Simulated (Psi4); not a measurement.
**AlCl3 (aluminium trichloride (monomer)) at wB97M-V/6-311+G(d,p)**

Aim: the energy change on altering one bond length of AlCl3 (aluminium trichloride (monomer)) at wB97M-V/6-311+G**, from 2 runs. 

Program for the calculation: Psi4 1.11.

## (1) The molecule

AlCl3 has 4 atoms, charge 0, and is taken as a singlet. SMILES: `Cl[Al](Cl)Cl`. The coordinates come from a PBE0-D4/def2-TZVP relaxation.

Bond lengths: Cl1–Al2 2.069 Å, Al2–Cl3 2.069 Å, Al2–Cl4 2.069 Å. Angles: Cl1–Al2–Cl3 120.0°, Cl1–Al2–Cl4 120.0°, Cl3–Al2–Cl4 120.0°.

## (2) A single-point energy at wB97M-V/6-311+G(d,p)

Contents of alcl3.inp:

```
memory 2200 MB

molecule {
  0 1
  Cl    -1.135050    -0.108440     1.726210
  Al     0.000010     0.000000    -0.000020
  Cl     1.741960    -1.104030    -0.163630
  Cl    -0.606920     1.212480    -1.562570
  units angstrom
  symmetry c1
}

set {
  basis                6-311+G**
  puream               true
  e_convergence        1e-09
  d_convergence        1e-08
  scf_type             pk
  dft_radial_points    99
  dft_spherical_points 590
}

result, w = energy('wb97m-v', return_wfn=True)
```

The run is started by

```console
psi4 alcl3.inp alcl3.out -n 1
```

alcl3.out:

```text
[...]
  Running in c1 symmetry.
[...]
  Nuclear repulsion =  297.623989262121370
[...]
  Multiplicity = 1
[...]
  Nalpha       = 32
  Nbeta        = 32
[...]
    Number of basis functions: 120
[...]
   @RKS iter   1: -1623.14447218195164   -3.57837e-01   3.35227e-03 ADIIS/DIIS
[...]
   @RKS iter  10: -1623.20337702422739   -9.09495e-13   1.64445e-09 DIIS
[...]
    Orbital Energies [Eh]
    ---------------------
    Doubly Occupied:
       1A   -101.896357     2A   -101.896355     3A   -101.896352
       4A    -56.400938     5A     -9.661880     6A     -9.661877
       7A     -9.661862     8A     -7.364901     9A     -7.364900
      10A     -7.364895    11A     -7.360989    12A     -7.360987
      13A     -7.360984    14A     -7.360220    15A     -7.360218
      16A     -7.360215    17A     -4.383821    18A     -2.900584
      19A     -2.896194    20A     -2.896194    21A     -0.974079
      22A     -0.955392    23A     -0.955389    24A     -0.579031
      25A     -0.509046    26A     -0.509044    27A     -0.478059
      28A     -0.457435    29A     -0.457433    30A     -0.449847
      31A     -0.449845    32A     -0.430274
[...]
  @RKS Final Energy: -1623.20337702422739
   => Energetics <=
    Nuclear Repulsion Energy =            297.6239892621213698
    One-Electron Energy =               -2836.4742874483745254
    Two-Electron Energy =                 995.2336357392093760
    DFT Exchange-Correlation Energy =     -79.8527149195853525
    Empirical Dispersion Energy =           0.0000000000000000
    VV10 Nonlocal Energy =                  0.2660003424015860
    Total Energy =                      -1623.2033770242273931
[...]
 Multipole Moments:
 ------------------------------------------------------------------------------------
     Multipole            Electronic (a.u.)      Nuclear  (a.u.)        Total (a.u.)
 ------------------------------------------------------------------------------------
 L = 1.  Multiply by 2.5417464519 to convert [e a0] to [Debye]
 Dipole X            :         -0.0000141           -0.0000023           -0.0000164
 Dipole Y            :          0.0000107            0.0000006            0.0000112
 Dipole Z            :         -0.0000266            0.0000041           -0.0000225
 Magnitude           :                                                    0.0000300
[...]
```

It took 76 s on 1 thread of AMD EPYC 7R43 (Zen 3), shared host; peak memory 0.97 GiB.

## (3) The distorted shape

Contents of run.py:

```python
import numpy as np
from ase.calculators.psi4 import Psi4
from ase import Atoms

atoms = Atoms(['Cl', 'Al', 'Cl', 'Cl'], positions=[
    [-1.305289, -0.124704, 1.985115],
    [0.000010, 0.000000, -0.000020],
    [1.741960, -1.104030, -0.163630],
    [-0.606920, 1.212480, -1.562570],
])
calc = Psi4(atoms=atoms, method='wb97m-v', basis='6-311+G**', memory='2200MB', num_threads=1, charge=0, multiplicity=1, label='calc', reference='rks')
calc.psi4.set_options({'puream': True, 'e_convergence': 1e-09, 'd_convergence': 1e-08, 'scf_type': 'pk', 'dft_radial_points': 99, 'dft_spherical_points': 590})
atoms.calc = calc

print(f'energy: {atoms.get_potential_energy():.6f} eV')
```

The run is started by

```console
python run.py
```

calc.dat:

```text
[...]
  Running in c1 symmetry.
[...]
  Nuclear repulsion =  284.232421928588565
[...]
  Multiplicity = 1
[...]
  Nalpha       = 32
  Nbeta        = 32
[...]
    Number of basis functions: 120
[...]
   @RKS iter   1: -1623.11171609000507   -4.91369e-01   3.46410e-03 DIIS/ADIIS
[...]
   @RKS iter  11: -1623.18290034312804   -6.59384e-12   2.55701e-09 DIIS
[...]
    Orbital Energies [Eh]
    ---------------------
    Doubly Occupied:
       1A   -101.909688     2A   -101.909688     3A   -101.880858
       4A    -56.429042     5A     -9.674912     6A     -9.674902
       7A     -9.642762     8A     -7.378125     9A     -7.378125
      10A     -7.373934    11A     -7.373934    12A     -7.373179
      13A     -7.373178    14A     -7.346858    15A     -7.341588
      16A     -7.341085    17A     -4.407712    18A     -2.924772
      19A     -2.920184    20A     -2.919817    21A     -0.980439
      22A     -0.967252    23A     -0.922332    24A     -0.581239
      25A     -0.515272    26A     -0.495529    27A     -0.481710
      28A     -0.460692    29A     -0.454746    30A     -0.454302
      31A     -0.425224    32A     -0.419726
[...]
  @RKS Final Energy: -1623.18290034312804
   => Energetics <=
    Nuclear Repulsion Energy =            284.2324219285885647
    One-Electron Energy =               -2809.4477057364874781
    Two-Electron Energy =                 981.5639683335989503
    DFT Exchange-Correlation Energy =     -79.7982228010140773
    Empirical Dispersion Energy =           0.0000000000000000
    VV10 Nonlocal Energy =                  0.2666379321863224
    Total Energy =                      -1623.1829003431280398
[...]
 Multipole Moments:
 ------------------------------------------------------------------------------------
     Multipole            Electronic (a.u.)      Nuclear  (a.u.)        Total (a.u.)
 ------------------------------------------------------------------------------------
 L = 1.  Multiply by 2.5417464519 to convert [e a0] to [Debye]
 Dipole X            :          0.3404104           -0.0099814            0.3304290
 Dipole Y            :          0.0325137           -0.0009528            0.0315609
 Dipole Z            :         -0.5177134            0.0151806           -0.5025329
 Magnitude           :                                                    0.6022613
[...]
```

The script printed:

```text
energy: -44169.056489 eV
```

Run time: 91 s. Hardware: 1 thread of AMD EPYC 7R43 (Zen 3), shared host; peak memory 0.97 GiB.

## (4) What came out

Level: wB97M-V/6-311+G**.

| quantity | value |
| --- | --- |
| first shape: total energy | -1623.20338 Eh |
| first shape: dipole moment | 0.00 D |
| first shape: HOMO energy | -11.71 eV |
| first shape: LUMO energy | -0.27 eV |
| first shape: HOMO–LUMO gap | 11.44 eV |
| distorted shape: total energy | -1623.18290 Eh |
| distorted shape: dipole moment | 1.53 D |
| distorted shape: HOMO energy | -11.42 eV |
| distorted shape: LUMO energy | -0.84 eV |
| distorted shape: HOMO–LUMO gap | 10.58 eV |
| energy change with the Cl1–Al2 bond stretched from 2.069 to 2.379 Å | 0.557 eV |

What this shows: With the Cl1–Al2 bond stretched from 2.069 to 2.379 Å the energy rises by 0.56 eV (53.8 kJ/mol). The first shape isn't relaxed at this level, so the change isn't measured from a minimum.
